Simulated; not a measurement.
# Ti: one candidate structure, part 2 of 2

Aim: relax Ti from this start, iodine type (Cmce, No. 64), and see where it ends.

DFT PBEsol, scalar-relativistic, plane waves, PAW. Earlier steps stand in the parts before.

## 4. The relaxation

input.yaml

```yaml
crystal:
  lattice:
    - [0.0, 2.0290257188, 2.0290257188]
    - [2.0290257188, 0.0, 2.0290257188]
    - [2.0290257188, 2.0290257188, 0.0]
  atoms:
    - { symbol: Ti, position: [0.0, 0.0, 0.0] }
basis:
  ecutwfc: 420
kpoints:
  mp_grid: { grid: [24, 24, 24] }
hamiltonian:
  xc: pbesol
scf:
  occupations: { method: gaussian, width: 0.1 }
output:
  forces: true
  stress: true
  eigenvalues: true
relax:
  adjacent_minimum: "off"
  f_tol: 0.01
  max_steps: 80
  cell: { stress_tol: 0.05 }
```

The program printed:

```text
Warning: RAYON_NUM_THREADS=1 ignored (pool sized by the plan → 1); use --threads N
Engine: dft, aarch64-unknown-linux-gnu
Pseudopotentials: kind: paw
Pseudopotential: Ti, paw, valence charge 12, recommended cutoff 420 eV (normal), Ti.paw
Functional definition: PBEsol
  exchange = pbesol_x
  correlation = pbesol_c
Crystal: 1 atoms, lattice volume = 16.707 Å³
Basis set: ecut = 420 eV, 331 PW (Γ), exchange–correlation on 40×40×40 points (8 copies of the dense FFT grid, shifted against one another)
Bands: 10, of which v1, the nominal top of the filled ones, is band 6 counted from 1 (5 counted from 0)
Symmetry: 48 space group operations
Space group: Fm-3m (ITA 225), of the structure as read, at distance tolerance 2.6e-5 Å
k-points: 413 of 13824
Non-local potential: Ti, projectors of the file, l = 0: 3, l = 1: 2, l = 2: 3, l = 3: 1
PAW form: soft (Blöchl's): semilocal exchange-correlation on the pseudo side does not see the compensation charge
PAW frozen core: Ti, regenerated for the run's functional, and the local potential with it (the file was generated under x = pbe(κ = 0.804, μ = 0.2195149727645171), c = pbe(β = 0.06672455060314922))
PAW one-centre angular grid: Ti, 590 points (default); XC on 64 Gauss nodes
Initial density: superposition of atomic densities (neutral atoms: chi_scale 0, normalization atom), corrected by the library's trained network
Initial wavefunctions: pseudopotential atomic-orbital guess
Functional: x = pbesol(κ = 0.804, μ = 0.12345679012345678), c = pbesol(β = 0.046)
SCF iter   1: F=—  HF=-2473.846427 eV  |F-HF|=—  |Δ(HF+E_count)|=         —  Δρ=6.82e-3  dr2=5.72e-3  ethr=1.77e-3  ⟨swp⟩=4.3  Hψ=21530  notcnv=0
preconditioner: auto → none  [metal: Δε(μ)=0.001 eV  Ē_g=4.331 eV  σ=0.100 eV  W_gap=0.01  n_scr=0 (ndim 8)  ℏωp=18.2 eV  f_vac=0.000  D(μ)=1.69/eV (n_scr^D=14)]
SCF iter   2: F=—  HF=-2473.844561 eV  |F-HF|=—  |Δ(HF+E_count)|=   1.87e-3  Δρ=2.11e-3  dr2=4.34e-4  ethr=4.77e-5  ⟨swp⟩=3.0  Hψ=11393  notcnv=0  defer=17
SCF iter   3: F=—  HF=-2473.844455 eV  |F-HF|=—  |Δ(HF+E_count)|=   1.06e-4  Δρ=1.01e-3  dr2=4.20e-5  ethr=3.62e-6  ⟨swp⟩=2.9  Hψ=6690  notcnv=0  defer=17
SCF iter   4: F=—  HF=-2473.844475 eV  |F-HF|=—  |Δ(HF+E_count)|=   2.00e-5  Δρ=8.24e-5  dr2=4.12e-7  ethr=3.50e-7  ⟨swp⟩=1.0  Hψ=4113  notcnv=0  defer=17
iter 5 did not close the SCF: its close was put off for the readings that it lacked (scf_convergence_deferred on its scf_iter line)
SCF iter   5: F=-2473.844475 eV  HF=-2473.844475 eV  |F-HF|=1.68e-9  |Δ(HF+E_count)|=   8.34e-8  Δρ=5.53e-6  dr2=3.67e-9  ethr=3.43e-9  ⟨swp⟩=2.1  Hψ=4778  notcnv=0  defer=17
SCF iter   6: F=-2473.844475 eV  HF=-2473.844475 eV  |F-HF|=6.82e-12  |Δ(HF+E_count)|=  3.80e-10  Δρ=3.37e-7  dr2=4.76e-12  ethr=3.06e-11  ⟨swp⟩=1.3  Hψ=12292  notcnv=0
SCF 1 converged in 6 iterations: F = -2473.844475 eV  dr2 = 4.76e-12
relax step   1: F+E_penalty+E_count = -2473.84447494 eV  Δ(F+E_penalty+E_count) = +0.000e0 eV  max|allowed force component| = 0.000e0 eV/Å  Δτ_max = 0.0000 Å  P = -0.173 GPa  Ω = 16.707 Å³  (6 SCF iters, dr2 threshold 1.00e-7 eV, accepted)
Crystal: 1 atoms, lattice volume = 16.663 Å³
Initial density: handed on by an earlier stage of this run
Initial wavefunctions: those handed on with the density
iter 1 solved again at ethr=6.87e-9 eV; its pass at ethr=3.10e-3 eV (dr2=8.25e-7 eV) is discarded
SCF iter   1: F=—  HF=-2473.844483 eV  |F-HF|=—  |Δ(HF+E_count)|=         —  Δρ=7.85e-5  dr2=1.06e-6  ethr=6.87e-9  ⟨swp⟩=2.0  Hψ=26835  notcnv=0
preconditioner: auto → none  [metal: Δε(μ)=0.013 eV  Ē_g=4.306 eV  σ=0.100 eV  W_gap=0.07  n_scr=0 (ndim 8)  ℏωp=18.2 eV  f_vac=0.000  D(μ)=1.71/eV (n_scr^D=14)]
SCF iter   2: F=—  HF=-2473.844484 eV  |F-HF|=—  |Δ(HF+E_count)|=   3.53e-7  Δρ=4.28e-5  dr2=1.53e-7  ethr=6.87e-9  ⟨swp⟩=2.1  Hψ=5971  notcnv=0
SCF iter   3: F=-2473.844484 eV  HF=-2473.844484 eV  |F-HF|=5.59e-8  |Δ(HF+E_count)|=   6.89e-8  Δρ=1.39e-5  dr2=1.04e-8  ethr=6.21e-10  ⟨swp⟩=4.9  Hψ=18016  notcnv=0
SCF 2 converged in 3 iterations: F = -2473.844484 eV  dr2 = 1.04e-8
relax step   2: F+E_penalty+E_count = -2473.84448398 eV  Δ(F+E_penalty+E_count) = -9.031e-6 eV  max|allowed force component| = 0.000e0 eV/Å  Δτ_max = 0.0000 Å  P = +0.129 GPa  Ω = 16.663 Å³  energy of the carried Pulay correction = +2.840e-6 eV  (3 SCF iters, dr2 threshold 7.45e-8 eV, accepted)
Crystal: 1 atoms, lattice volume = 16.682 Å³
iter 1 solved again at ethr=1.01e-9 eV; its pass at ethr=3.10e-3 eV (dr2=1.21e-7 eV) is discarded
SCF iter   1: F=—  HF=-2473.844490 eV  |F-HF|=—  |Δ(HF+E_count)|=         —  Δρ=3.03e-5  dr2=1.71e-7  ethr=1.01e-9  ⟨swp⟩=2.0  Hψ=26886  notcnv=0
preconditioner: auto → none  [metal: Δε(μ)=0.014 eV  Ē_g=4.300 eV  σ=0.100 eV  W_gap=0.08  n_scr=0 (ndim 8)  ℏωp=18.2 eV  f_vac=0.000  D(μ)=1.71/eV (n_scr^D=14)]
SCF iter   2: F=-2473.844490 eV  HF=-2473.844490 eV  |F-HF|=1.14e-8  |Δ(HF+E_count)|=   2.18e-7  Δρ=1.18e-5  dr2=1.41e-8  ethr=3.47e-10  ⟨swp⟩=2.6  Hψ=15350  notcnv=0
SCF 3 converged in 2 iterations: F = -2473.844490 eV  dr2 = 1.41e-8
relax step   3: F+E_penalty+E_count = -2473.84449018 eV  Δ(F+E_penalty+E_count) = -6.205e-6 eV  max|allowed force component| = 0.000e0 eV/Å  Δτ_max = 0.0000 Å  P = -0.001 GPa  Ω = 16.682 Å³  energy of the carried Pulay correction = +1.626e-6 eV  (2 SCF iters, dr2 threshold 4.16e-8 eV, accepted)
Initial wavefunctions: pseudopotential atomic-orbital guess (no wavefunctions were taken with the density)
iter 1 solved again at ethr=2.16e-8 eV; its pass at ethr=3.10e-3 eV (dr2=2.59e-6 eV) is discarded
SCF iter   1: F=—  HF=-2473.844490 eV  |F-HF|=—  |Δ(HF+E_count)|=         —  Δρ=1.15e-5  dr2=1.35e-8  ethr=2.16e-8  ⟨swp⟩=2.3  Hψ=31381  notcnv=0
SCF iter   2: F=—  HF=-2473.844489 eV  |F-HF|=—  |Δ(HF+E_count)|=   7.03e-7  Δρ=2.70e-6  dr2=1.25e-9  ethr=1.12e-10  ⟨swp⟩=2.0  Hψ=6612  notcnv=0
SCF iter   3: F=—  HF=-2473.844489 eV  |F-HF|=—  |Δ(HF+E_count)|=  8.59e-11  Δρ=1.25e-6  dr2=8.63e-11  ethr=1.04e-11  ⟨swp⟩=2.8  Hψ=6462  notcnv=0
SCF iter   4: F=—  HF=-2473.844489 eV  |F-HF|=—  |Δ(HF+E_count)|=  1.77e-10  Δρ=3.02e-7  dr2=5.87e-12  ethr=1.00e-12  ⟨swp⟩=4.9  Hψ=13918  notcnv=0
SCF iter   5: F=-2473.844489 eV  HF=-2473.844489 eV  |F-HF|=4.55e-13  |Δ(HF+E_count)|=  1.27e-11  Δρ=3.59e-8  dr2=9.33e-14  ethr=1.00e-12  ⟨swp⟩=4.0  Hψ=12859  notcnv=0
SCF 4 converged in 5 iterations: F = -2473.844489 eV  dr2 = 9.33e-14
relax step   4: F+E_penalty+E_count = -2473.84448909 eV  Δ(F+E_penalty+E_count) = +1.086e-6 eV  max|allowed force component| = 0.000e0 eV/Å  Δτ_max = 0.0000 Å  P = -0.001 GPa  Ω = 16.682 Å³  stress off target by 9.38e-4 GPa  SCF on the basis re-selected at this cell (its energy is not comparable with the rows above)  (5 SCF iters)
basis re-selected at this cell: Δ(F+E_penalty+E_count) = +1.086e-6 eV, ΔP = -0.000 GPa vs the last step (what re-selecting the basis moved, of the pressure what is left beyond the Pulay correction that the steps carried, after the strain that the cell walked since its last selection, with what the two solves' SCF thresholds leave and, on support functions, any second-order correction that the steps lacked; it is no measure of the basis error at this ecutwfc). This SCF's stress stands 9.38e-4 GPa from its target on what of the cell is left free (relax.cell.stress_tol is 5.00e-2 GPa) and its largest allowed force component is 0.00e0 eV/Å (relax.f_tol is 1.00e-2 eV/Å): within both
SCF converged after 5 iterations
Free energy (F): -2473.844489 eV
Harris-Foulkes:  -2473.844489 eV  (|F-HF|=4.55e-13)
Internal energy: -2473.835941 eV  (E = F + TS)
E sigma→0 (E₀):  -2473.840215 eV
Entropy (-TS):   -0.008548 eV (-8.548 meV/atom)
Fermi energy:    13.783219 eV
--- Per-component energies (eV) ---
  E_band       = -149.206847
  E_kinetic    = 273.274824
  E_local      = -791.046582  (includes V_loc(G=0)·N_el)
  E_nonlocal   = 9.515088
  E_hartree    = 325.813856
  E_xc         = -96.936948
  E_vxc        = -121.821984  (∫ρ·V_xc dr)
  E_paw        = -1022.640795  (= ΣΔE_a)
  E_vpaw       = -170.756025  (= ΣTr[D̂ρ^β])
  E_aug_tail   = 0.000110  (compensation charges beyond the density's cutoff)
  E_ewald      = -1171.954878
  E_core_change = 0.139384  (= ΣΔE_core)
  E_smearing   = -0.008548  (= −TS)
  E_closure    = 0.000000  (closes the sum)
  Σ components = -2473.844489   (vs F -2473.844489, Δ=0.00e0)
--- Forces (eV/Å), atoms counted from 1 ---
  atom   1  Ti    -0.00000000     0.00000000    -0.00000000
  max |Σ_I F_I| component: 3.29e-32 eV/Å
--- Stress (GPa, compression-positive) ---
       -0.000938      -0.000000       0.000000
       -0.000000      -0.000938       0.000000
        0.000000       0.000000      -0.000938
  P = ⅓ Tr σ = -0.0009 GPa (-0.009 kbar)
--- Band table (eV; the first three rows and the last of 413) ---
  k-point 0: bands = ["-42.5822", "-18.5027", "-18.5027", "-18.5027", "7.6179", "14.6884", "14.6884", "14.6884", "16.4121", "16.4121"]
  k-point 1: bands = ["-42.5797", "-18.5165", "-18.5044", "-18.5044", "7.6765", "14.6507", "14.7105", "14.7105", "16.3972", "16.3972"]
  k-point 2: bands = ["-42.5724", "-18.5569", "-18.5094", "-18.5094", "7.8501", "14.5436", "14.7721", "14.7721", "16.3585", "16.3585"]
  k-point 412: bands = ["-42.3855", "-19.0034", "-19.0034", "-18.7865", "12.1584", "13.3882", "13.3882", "16.0069", "17.8743", "22.5322"]
--- Relaxed structure (3 steps of the walk, 3 accepted, 1 SCFs on fresh bases) ---
  F+E_penalty+E_count = -2473.84448909 eV   max|allowed force component| = 0.000e0 eV/Å   (the final SCF, on the basis selected at the relaxed cell)
  cell:  # Å, volume = 16.6817 Å³
    - [-5.065516337390347e-35, 2.028008098406922, 2.028008098406922]
    - [2.028008098406922, -5.09537203289559e-34, 2.028008098406922]
    - [2.028008098406922, 2.028008098406922, 1.5315971794192015e-34]
  atoms:
    - { symbol: Ti, position: [0.0, 0.0, 0.0] }
```

Run time: 14 s. Hardware: 1 thread of an Arm CPU, shared host; peak memory 0.37 GiB.

The steps of the relaxation:

| step | energy from step 1 (eV/cell) | largest force component (eV/Å) | pressure (GPa) | volume (Å³) |
| --- | --- | --- | --- | --- |
| 1 | 0.0000 | 0.0000 | -0.17 | 16.71 |
| 2 | 0.0000 | 0.0000 | 0.13 | 16.66 |
| 3 | 0.0000 | 0.0000 | 0.00 | 16.68 |
| 4 | 0.0000 | 0.0000 | 0.00 | 16.68 |

Step 1 is the start. Step 4 repeats the geometry before it on a plane-wave basis chosen anew for that cell, so its energy need not be comparable with the rows above.

Lengths and angles in the start's conventional setting:

|  | before | after | change |
| --- | --- | --- | --- |
| a (Å) | 4.058 | 4.056 | -0.1 % |
| b (Å) | 4.058 | 4.056 | -0.1 % |
| c (Å) | 4.058 | 4.056 | -0.1 % |
| volume (Å³/atom) | 16.71 | 16.68 | -0.2 % |
| shortest distance (Å) | 2.869 | 2.868 | -0.1 % |
| space group (0.01 Å) | Fm-3m | Fm-3m | same |

Forces and stress were held to the start's 48 operations: a distortion of lower symmetry was not tested.

## 5. Results

What follows sums up all 2 parts. Changes of volume or cell count from the first structure of part 1.

| quantity | value |
| --- | --- |
| cell (conventional) | a = 4.056 Å, b = 4.056 Å, c = 4.056 Å, α = 90.00°, β = 90.00°, γ = 90.00° |
| space group | Fm-3m (No. 225) |
| volume | 16.68 Å³/atom |
| gap on the mesh | none (metal) |

What this shows: The structure ended in another space group than at the start: Cmce to Fm-3m.
